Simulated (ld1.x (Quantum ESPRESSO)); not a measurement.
# A PAW potential for calcium, from input to tests, part 2 of 2

Aim: build the potential from the settings below, then test how well it stands in for the atom: other configurations, scattering, ghost states and the plane-wave cutoff that it needs.

ld1.x (Quantum ESPRESSO) 7.5; LDA (PZ), scalar-relativistic. Earlier steps stand in the parts before.

## (3) Testing the new file in other configurations

Ca.test.in

```
 &input
   title='Ca', zed=20., rel=1, dft='PZ', iswitch=2,
   config='[Ar] 3d1 4s1 4p0'
 /
 &test
   file_pseudo='Ca.UPF', nconf=10,
   configts(1)='3s2 3p6 3d1 4s1 4p0',
   configts(2)='3s2 3p6 3d0 4s2 4p0',
   configts(3)='3s2 3p6 3d0 4s1 4p0',
   configts(4)='3s2 3p6 3d0 4s0 4p0',
   configts(5)='3s2 3p6 3d0.5 4s1.5 4p0',
   configts(6)='3s2 3p6 3d0 4s0 4p1',
   configts(7)='3s2 3p6 3d0 4s1 4p1',
   configts(8)='3s2 3p6 3d0 4s0 4p2',
   configts(9)='3s2 3p6 3d1 4s1 4p0', lsdts(9)=1,
   configts(10)='3s2 3p6 3d0 4s1 4p0', lsdts(10)=1
 /
```

Started as:

```sh
$ ld1.x < Ca.test.in > Ca.test.out
```

Ca.test.out, the pseudopotential blocks:

```text
     ---------------------- Testing the pseudopotential ----------------------

     Ca
     scalar relativistic calculation

     atomic number is 20.00   valence charge is 10.00
     dft =SLA  PZ   NOGX NOGC   lsd =0 sic =0 latt =0  beta=0.20 tr2=1.0E-14
     mesh =1169 r(mesh) =  99.90979 xmin = -7.00 dx = 0.01250

     n l     nl             e AE (Ry)        e PS (Ry)    De AE-PS (Ry)
     1 0     3S   1( 2.00)       -3.26654       -3.26654        0.00001
     2 1     3P   1( 6.00)       -1.89197       -1.89198        0.00001
     3 2     3D   1( 1.00)       -0.06297       -0.06298        0.00001
     2 0     4S   1( 1.00)       -0.25042       -0.25043        0.00001
     3 1     4P   1( 0.00)       -0.09306       -0.09306        0.00001

     eps = 2.5E-16  iter =  9

     Etot =   -1357.213058 Ry,    -678.606529 Ha,  -18465.824363 eV
     Etotps =  -129.863635 Ry,     -64.931818 Ha,   -1766.884772 eV

     Ekin =      89.744759 Ry,      44.872379 Ha,    1221.039646 eV
     Encl =    -209.142490 Ry,    -104.571245 Ha,   -2845.528538 eV
     Ehrt =      58.315578 Ry,      29.157789 Ha,     793.423858 eV
     Ecxc =     -68.781482 Ry,     -34.390741 Ha,    -935.819738 eV
     (Ecc =      -0.002443 Ry,      -0.001221 Ha,      -0.033238 eV)

     ---------------------- End of pseudopotential test ----------------------

     ---------------------- Testing the pseudopotential ----------------------

     Ca
     [...]
     n l     nl             e AE (Ry)        e PS (Ry)    De AE-PS (Ry)
     1 0     3S   1( 2.00)       -3.44140       -3.42207       -0.01933  !
     2 1     3P   1( 6.00)       -2.05629       -2.03452       -0.02176  !
     3 2     3D   1( 0.00)       -0.15669       -0.14016       -0.01653  !
     2 0     4S   1( 2.00)       -0.28435       -0.28351       -0.00084
     3 1     4P   1( 0.00)       -0.10593       -0.10785        0.00192

     eps = 6.7E-15  iter = 14

     Etot =   -1357.377839 Ry,    -678.688920 Ha,  -18468.066335 eV
     Etotps =  -130.033125 Ry,     -65.016563 Ha,   -1769.190796 eV
     dEtot_ae =      -0.164782 Ry
     dEtot_ps =      -0.169490 Ry,   Delta E=       0.004708 Ry

     [...]
     ---------------------- End of pseudopotential test ----------------------

     ---------------------- Testing the pseudopotential ----------------------

     Ca
     [...]
     n l     nl             e AE (Ry)        e PS (Ry)    De AE-PS (Ry)
     1 0     3S   1( 2.00)       -3.95384       -3.93299       -0.02085  !
     2 1     3P   1( 6.00)       -2.56618       -2.54261       -0.02357  !
     3 2     3D   1( 0.00)       -0.63113       -0.60969       -0.02144  !
     2 0     4S   1( 1.00)       -0.67432       -0.67340       -0.00092
     3 1     4P   1( 0.00)       -0.44581       -0.44932        0.00350

     eps = 2.0E-15  iter = 20

     Etot =   -1356.902836 Ry,    -678.451418 Ha,  -18461.603590 eV
     Etotps =  -129.559109 Ry,     -64.779555 Ha,   -1762.741481 eV
     dEtot_ae =       0.310221 Ry
     dEtot_ps =       0.304526 Ry,   Delta E=       0.005695 Ry

     [...]
     ---------------------- End of pseudopotential test ----------------------

     ---------------------- Testing the pseudopotential ----------------------

     Ca
     [...]
     n l     nl             e AE (Ry)        e PS (Ry)    De AE-PS (Ry)
     1 0     3S   1( 2.00)       -4.56192       -4.54972       -0.01220  !
     2 1     3P   1( 6.00)       -3.16898       -3.15329       -0.01569  !
     3 2     3D   1( 0.00)       -1.18482       -1.16697       -0.01785  !
     2 0     4S   1( 0.00)       -1.05876       -1.06408        0.00532  !
     3 1     4P   1( 0.00)       -0.77134       -0.77967        0.00834  !

     eps = 1.6E-15  iter = 13

     Etot =   -1356.024518 Ry,    -678.012259 Ha,  -18449.653453 eV
     Etotps =  -128.679995 Ry,     -64.339998 Ha,   -1750.780527 eV
     dEtot_ae =       1.188540 Ry
     dEtot_ps =       1.183640 Ry,   Delta E=       0.004900 Ry

     [...]
     ---------------------- End of pseudopotential test ----------------------

     ---------------------- Testing the pseudopotential ----------------------

     Ca
     [...]
     n l     nl             e AE (Ry)        e PS (Ry)    De AE-PS (Ry)
     1 0     3S   1( 2.00)       -3.32866       -3.32578       -0.00288
     2 1     3P   1( 6.00)       -1.95003       -1.94617       -0.00386
     3 2     3D   1( 0.50)       -0.09157       -0.08893       -0.00264
     2 0     4S   1( 1.50)       -0.26012       -0.26054        0.00043
     3 1     4P   1( 0.00)       -0.09447       -0.09551        0.00104

     eps = 4.3E-15  iter = 16

     Etot =   -1357.302703 Ry,    -678.651352 Ha,  -18467.044056 eV
     Etotps =  -129.953896 Ry,     -64.976948 Ha,   -1768.112826 eV
     dEtot_ae =      -0.089646 Ry
     dEtot_ps =      -0.090260 Ry,   Delta E=       0.000615 Ry

     [...]
     ---------------------- End of pseudopotential test ----------------------

     ---------------------- Testing the pseudopotential ----------------------

     Ca
     [...]
     n l     nl             e AE (Ry)        e PS (Ry)    De AE-PS (Ry)
     1 0     3S   1( 2.00)       -4.04469       -4.01844       -0.02626  !
     2 1     3P   1( 6.00)       -2.65517       -2.62345       -0.03172  !
     3 2     3D   1( 0.00)       -0.70554       -0.67589       -0.02964  !
     2 0     4S   1( 0.00)       -0.71814       -0.71785       -0.00028
     3 1     4P   1( 1.00)       -0.48713       -0.49002        0.00289

     eps = 3.6E-15  iter = 13

     Etot =   -1356.673370 Ry,    -678.336685 Ha,  -18458.481537 eV
     Etotps =  -129.333730 Ry,     -64.666865 Ha,   -1759.675036 eV
     dEtot_ae =       0.539688 Ry
     dEtot_ps =       0.529906 Ry,   Delta E=       0.009782 Ry

     [...]
     ---------------------- End of pseudopotential test ----------------------

     ---------------------- Testing the pseudopotential ----------------------

     Ca
     [...]
     n l     nl             e AE (Ry)        e PS (Ry)    De AE-PS (Ry)
     1 0     3S   1( 2.00)       -3.54170       -3.51428       -0.02742  !
     2 1     3P   1( 6.00)       -2.15510       -2.12382       -0.03128  !
     3 2     3D   1( 0.00)       -0.23766       -0.21201       -0.02565  !
     2 0     4S   1( 1.00)       -0.33429       -0.33178       -0.00252
     3 1     4P   1( 1.00)       -0.14617       -0.14716        0.00099

     eps = 9.3E-15  iter = 17

     Etot =   -1357.194755 Ry,    -678.597378 Ha,  -18465.575351 eV
     Etotps =  -129.853210 Ry,     -64.926605 Ha,   -1766.742932 eV
     dEtot_ae =       0.018302 Ry
     dEtot_ps =       0.010425 Ry,   Delta E=       0.007877 Ry

     [...]
     ---------------------- End of pseudopotential test ----------------------

     ---------------------- Testing the pseudopotential ----------------------

     Ca
     [...]
     n l     nl             e AE (Ry)        e PS (Ry)    De AE-PS (Ry)
     1 0     3S   1( 2.00)       -3.63339       -3.60169       -0.03170  !
     2 1     3P   1( 6.00)       -2.24515       -2.20727       -0.03788  !
     3 2     3D   1( 0.00)       -0.31148       -0.27875       -0.03273  !
     2 0     4S   1( 0.00)       -0.37607       -0.37351       -0.00257
     3 1     4P   1( 2.00)       -0.17839       -0.17872        0.00033

     eps = 4.3E-15  iter = 14

     Etot =   -1357.001748 Ry,    -678.500874 Ha,  -18462.949349 eV
     Etotps =  -129.663592 Ry,     -64.831796 Ha,   -1764.163039 eV
     dEtot_ae =       0.211310 Ry
     dEtot_ps =       0.200044 Ry,   Delta E=       0.011266 Ry

     [...]
     ---------------------- End of pseudopotential test ----------------------

     ---------------------- Testing the pseudopotential ----------------------

     Ca
     [...]
     n l     nl             e AE (Ry)        e PS (Ry)    De AE-PS (Ry)
     1 0     3S   1( 1.00)       -3.26959       -3.26929       -0.00029
     2 1     3P   1( 3.00)       -1.89632       -1.89609       -0.00023
     3 2     3D   1( 1.00)       -0.07736       -0.07734       -0.00002
     2 0     4S   1( 1.00)       -0.27175       -0.27178        0.00003
     3 1     4P   1( 0.00)       -0.10685       -0.10683       -0.00001
     1 0     3S   2( 1.00)       -3.23777       -3.23758       -0.00018
     2 1     3P   2( 3.00)       -1.86159       -1.86125       -0.00034
     3 2     3D   2( 0.00)       -0.01594       -0.01571       -0.00023
     2 0     4S   2( 0.00)       -0.18707       -0.18703       -0.00004
     3 1     4P   2( 0.00)       -0.04656       -0.04661        0.00005

     eps = 4.3E-15  iter = 17

     Etot =   -1357.243988 Ry,    -678.621994 Ha,  -18466.245197 eV
     Etotps =  -129.894635 Ry,     -64.947317 Ha,   -1767.306539 eV
     dEtot_ae =      -0.030931 Ry
     dEtot_ps =      -0.030999 Ry,   Delta E=       0.000069 Ry

     [...]
     ---------------------- End of pseudopotential test ----------------------

     ---------------------- Testing the pseudopotential ----------------------

     Ca
     [...]
     n l     nl             e AE (Ry)        e PS (Ry)    De AE-PS (Ry)
     1 0     3S   1( 1.00)       -3.95379       -3.93310       -0.02069  !
     2 1     3P   1( 3.00)       -2.56724       -2.54378       -0.02346  !
     3 2     3D   1( 0.00)       -0.64085       -0.62030       -0.02055  !
     2 0     4S   1( 1.00)       -0.69764       -0.69677       -0.00087
     3 1     4P   1( 0.00)       -0.46547       -0.46854        0.00306
     1 0     3S   2( 1.00)       -3.94699       -3.92524       -0.02175  !
     2 1     3P   2( 3.00)       -2.55807       -2.53366       -0.02441  !
     3 2     3D   2( 0.00)       -0.61021       -0.58698       -0.02323  !
     2 0     4S   2( 0.00)       -0.62566       -0.62475       -0.00090
     3 1     4P   2( 0.00)       -0.40033       -0.40438        0.00405

     eps = 9.7E-15  iter = 23

     Etot =   -1356.918114 Ry,    -678.459057 Ha,  -18461.811458 eV
     Etotps =  -129.574446 Ry,     -64.787223 Ha,   -1762.950147 eV
     dEtot_ae =       0.294943 Ry
     dEtot_ps =       0.289190 Ry,   Delta E=       0.005754 Ry

     [...]
     ---------------------- End of pseudopotential test ----------------------
```

The tests as a table, with energies relative to 3s2 3p6 3d1 4s1 4p0. Spin-polarised rows fill open shells by Hund's rule and count from the unpolarised reference.

| valence configuration | charge | ΔE all-electron (eV) | error AE − PS (meV) |
| --- | --- | --- | --- |
| 3s2 3p6 3d0 4s2 4p0 | 0 | -2.242 | +64 |
| 3s2 3p6 3d0 4s1 4p0 | +1 | 4.221 | +77 |
| 3s2 3p6 3d0 4s0 4p0 | +2 | 16.171 | +67 |
| 3s2 3p6 3d0.5 4s1.5 4p0 | 0 | -1.220 | +8.4 |
| 3s2 3p6 3d0 4s0 4p1 | +1 | 7.343 | +133 |
| 3s2 3p6 3d0 4s1 4p1 | 0 | 0.249 | +107 |
| 3s2 3p6 3d0 4s0 4p2 | 0 | 2.875 | +153 |
| 3s2 3p6 3d1 4s1 4p0 (spin-polarised) | 0 | -0.421 | +0.9 |
| 3s2 3p6 3d0 4s1 4p0 (spin-polarised) | +1 | 4.013 | +78 |

## (4) Logarithmic derivatives

Taken from the files of the generation run. The phase is arctan(r·u′/u) with u = r·R, unwrapped, with energies in Ry. A pole is an energy at which the radial function vanishes at the test radius. The pseudo phase is shifted by a multiple of π to meet the all-electron one at the reference energy. Levels narrower than the energy grid can be missing from the poles. Left out: s, where the overlap operator is not positive , so their phases aren't trusted. The last column is the largest difference on the grid between −1 and +1 Ry.

| channel | radius (bohr) | reference (Ry) | poles AE | poles PS | window around the reference with phases within 0.05 rad (Ry) | largest difference near zero (rad) |
| --- | --- | --- | --- | --- | --- | --- |
| p | 3.15 | -0.09 | -1.85, 2.25 | -1.85, 2.12 | below 3.0 | 0.009 |
| d | 3.15 | -0.06 | 0.26, 3.39 | 0.26, 3.35 | the whole range | 0.004 |

Phases (rad) along the scan:

```
E (Ry)    p AE    p PS    d AE    d PS
 -5.00   1.422   1.422   1.429   1.429
 -4.48   1.412   1.412   1.421   1.421
 -3.96   1.400   1.400   1.412   1.412
 -3.44   1.385   1.385   1.400   1.400
 -2.92   1.363   1.363   1.386   1.385
 -2.40   1.322   1.321   1.367   1.366
 -1.88  -1.431  -1.431   1.340   1.339
 -1.36  -1.818  -1.819   1.298   1.297
 -0.84  -1.908  -1.909   1.215   1.214
 -0.32  -2.076  -2.076   0.879   0.877
  0.20  -2.644  -2.645  -1.506  -1.507
  0.72  -4.035  -4.044  -1.859  -1.861
  1.24  -4.487  -4.496  -2.340  -2.344
  1.76  -4.636  -4.648  -3.937  -3.937
  2.28  -4.717  -4.737  -4.471  -4.472
  2.80  -4.779  -4.817  -4.623  -4.626
  3.32  -4.844  -4.940  -4.704  -4.708
  3.84  -4.938  -5.368  -4.766  -4.773
  4.36  -5.150  -7.263  -4.831  -4.843
  4.88  -6.129  -7.655  -4.931  -4.954
```

## (5) Plane-wave convergence, by spherical Bessel functions

This step uses the generator's waves and projectors in a separate script. Basis: spherical Bessel functions vanishing at 20 bohr, q² up to the cutoff; potential fixed at the reference.

No cutoffs are read. The overlap operator is not positive in s (lowest eigenvalue -0.528), so the test is not defined there. The ghost test is not conclusive.

## (6) Outcome

The summary covers parts 1 to 2.

| quantity | value |
| --- | --- |
| cutoffs | not determined |
| bound ghosts | not determined |
| largest test error (AE − PS), unpolarised tests | +153 meV, for 3s2 3p6 3d0 4s0 4p2 |
| largest phase difference near zero energy, channels read | 0.009 rad |
| lowest eigenvalue of the overlap (Bessel basis) | -0.528 (s) |

The overlap operator is not positive definite in s, so a plane-wave run would break down once the basis is large enough. By total energies transferability is poor: the largest error is 153 meV on 2.9 eV, for 3s2 3p6 3d0 4s0 4p2. No cutoffs are read. Ghosts could not be judged. Near zero energy the phases of the channels with partial waves that could be evaluated agree within 0.009 rad.

Cost: the calculation behind this took 6.4 s (wall time) on one thread (processor not recorded).
